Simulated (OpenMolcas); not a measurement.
**C2H6Ga (SMILES C[Ga]C): a chain of runs**

Aim: a series of 11 runs (ROHF/ANO-S-MB, CASSCF(5,5)/ANO-S-VDZP, CASPT2[IPEA 0](5,5)/ANO-S-VDZP, MC-PDFT[tOPBE](5,5)/ANO-S-VDZP, RASSCF(5,7)/ANO-S-VDZP, SC-NEVPT2(5,5)/ANO-S-VDZP, MC-PDFT[ftBLYP](5,5)/ANO-S-VDZP, MC-PDFT[tLSDA](4,5)/ANO-S-VDZP, and more) of C2H6Ga. 

The calculation is run with OpenMolcas 26.06.

1 further run of the same task is left out (set aside as unsound or not needed).

## Step 1: The system as given

The species is C2H6Ga (9 atoms), meant as a doublet with charge 0. SMILES: `C[Ga]C`. The coordinates come from a PBE0-D4/def2-TZVP relaxation.

Bond lengths: C1–Ga2 1.998 Å, Ga2–C3 1.998 Å, C1–H4 1.095 Å, C1–H5 1.095 Å, C1–H6 1.089 Å, C3–H7 1.089 Å, C3–H8 1.095 Å, C3–H9 1.095 Å. Some angles: C1–Ga2–C3 118.1°, Ga2–C1–H4 108.6°, Ga2–C1–H5 108.9°, Ga2–C1–H6 113.3°, Ga2–C3–H7 113.3°, Ga2–C3–H8 108.8°, Ga2–C3–H9 108.7°, H4–C1–H5 107.9°, H4–C1–H6 109.0°, H5–C1–H6 109.1°.

## Step 2: A single-point energy at ROHF/ANO-S-MB (run 1)

Input file struct.xyz:

```xyz
9

C     -1.246620     1.163020     0.175280
Ga     0.456630     0.385560     0.873010
C      1.273950    -1.139610    -0.126050
H     -2.014290     0.382510     0.177460
H     -1.092470     1.479700    -0.861100
H     -1.602690     2.011340     0.758180
H      2.201980    -1.496820     0.318200
H      1.469380    -0.822030    -1.155250
H      0.554120    -1.963680    -0.159730
```

Input file step1.inp:

```
* C2H6Ga Hartree-Fock
>>> EXPORT MOLCAS_PRINT=2

&gateway
 coord = struct.xyz
 basis = ANO-S-MB
 group = NoSym

&seward

&scf
 uhf
 spin = 2
 prorbitals = 1 2

&rasscf
 fileorb = $Project.UnaOrb
 spin = 2
 nactel = 1 0 0
 inactive = 24
 ras2 = 1
 outorbitals = Canonical
 orblisting = NoCore
```

Run with:

```bash
$ export MOLCAS_MEM=1860
$ pymolcas step1.inp > step1.log
```

Standard output, cut to the lines that bear on the results:

```text
--- Start Module: gateway ---
[...]
--- Stop Module: gateway /rc=_RC_ALL_IS_WELL_ ---
[...]
      Basis functions           34
[...]
--- Start Module: scf ---
[...]
       Convergence after  11 Iterations
[...]
::    Total SCF energy                              -2002.2805405862
[...]
      Total spin, S                                     0.5017615508
[...]
--- Stop Module: scf /rc=_RC_ALL_IS_WELL_ ---
--- Start Module: rasscf ---
[...]
      Number of active orbitals                  1
[...]
      Spin quantum number                      0.5
[...]
      Active orbitals                            1
[...]
      Number of CSFs                             1
[...]
      Number of root(s) required                 1
[...]
      Convergence after  8 iterations
[...]
      printout of CI-coefficients larger than  0.05 for root  1
      energy=   -2002.279941
      conf/sym  1     Coeff  Weight
             1  u   1.00000 1.00000
      Natural orbitals and occupation numbers for root  1
      sym 1:   1.000000
      ************************************************************************************************************************
      *                                                    Final results                                                     *
[...]
::    RASSCF root number  1 Total energy:  -2002.27994062
[...]
      Total electronic charge=   49.000000
      Total            charge=   -0.000000
[...]
      Dipole Moment (debye):
      Origin of the operator (angstrom)=    0.3164    0.2672    0.6046
                   X=  3.2349E-01               Y=  2.7257E-01               Z=  6.2362E-01           Total=  7.5355E-01
      Quadrupole Moment (debye*angstrom):
[...]
--- Stop Module: rasscf /rc=_RC_ALL_IS_WELL_ ---
[...]
```

Run time: 2.6 s. Hardware: 1 thread of Intel Xeon 6975P-C (Granite Rapids), shared host; peak memory 0.37 GiB.

## Step 3: A single-point energy at CASSCF(5,5)/ANO-S-VDZP (RICD fitting) (run 2)

struct.xyz is that of step 2.

Input file step2.input:

```
* C2H6Ga CASSCF
>>> EXPORT MOLCAS_PRINT=2

&GATEWAY
 Coord=struct.xyz
 Basis=ANO-S-MB
 Group=NoSym

&SEWARD

&RASSCF
 FileOrb=$CurrDir/step1.RasOrb
 Alter=4
 1 20 23
 1 22 24
 1 26 29
 1 27 31
 Spin=2
 Nactel=5 0 0
 Inactive=22
 Ras2=5
 OrbListing=Nothing
>>> COPY $Project.RunFile RUNFIL1
>>> COPY $Project.RasOrb INPORB

&GATEWAY
 Coord=struct.xyz
 Basis=ANO-S-VDZP
 Group=NoSym
 RICD

&SEWARD
>>> COPY $Project.RunFile RUNFIL2

&EXPBAS

&RASSCF
 FileOrb=$Project.ExpOrb
 Spin=2
 Nactel=5 0 0
 Inactive=22
 Ras2=5
 OrbListing=NoCore
 OrbAppear=Compact
```

Run with:

```bash
$ export MOLCAS_MEM=1860
$ pymolcas step2.input > step2.log
```

Standard output, cut to the lines that bear on the results:

```text
--- Start Module: gateway ---
[...]
--- Stop Module: gateway /rc=_RC_ALL_IS_WELL_ ---
[...]
      Basis functions           34
[...]
      Number of active orbitals                  5
[...]
      Spin quantum number                      0.5
[...]
      Active orbitals                            5
[...]
      Number of CSFs                            75
[...]
      Number of root(s) required                 1
[...]
      Convergence after 15 iterations
[...]
      printout of CI-coefficients larger than  0.05 for root  1
      energy=   -2002.307098
      conf/sym  11111     Coeff  Weight
             1  22u00  -0.99148 0.98303
            36  uduud   0.07795 0.00608
      Natural orbitals and occupation numbers for root  1
      sym 1:   1.983115   1.983006   0.999845   0.017043   0.016991
      ************************************************************************************************************************
      *                                                    Final results                                                     *
[...]
::    RASSCF root number  1 Total energy:  -2002.30709819
[...]
      Basis functions           85
[...]
--- Start Module: expbas ---
[...]
--- Stop Module: expbas /rc=_RC_ALL_IS_WELL_ ---
--- Start Module: rasscf ---
[...]
      Convergence after 15 iterations
[...]
      Natural orbitals and occupation numbers for root  1
      sym 1:   1.983288   1.983082   0.999944   0.016828   0.016859
      ************************************************************************************************************************
      *                                                    Final results                                                     *
[...]
::    RASSCF root number  1 Total energy:  -2002.51499971
[...]
      Total electronic charge=   49.000000
      Total            charge=   -0.000000
[...]
      Dipole Moment (debye):
      Origin of the operator (angstrom)=    0.3164    0.2672    0.6046
                   X= -1.2901E-01               Y= -1.0887E-01               Z= -2.5044E-01           Total=  3.0202E-01
      Quadrupole Moment (debye*angstrom):
[...]
--- Stop Module: rasscf /rc=_RC_ALL_IS_WELL_ ---
[...]
```

Wall time 6.9 s (1 thread of Intel Xeon 6975P-C (Granite Rapids), shared host); peak memory 0.37 GiB.

Runs 3 to 10 aren't shown in full; the table further down has their settings and results.

[end of part 1 of 2]
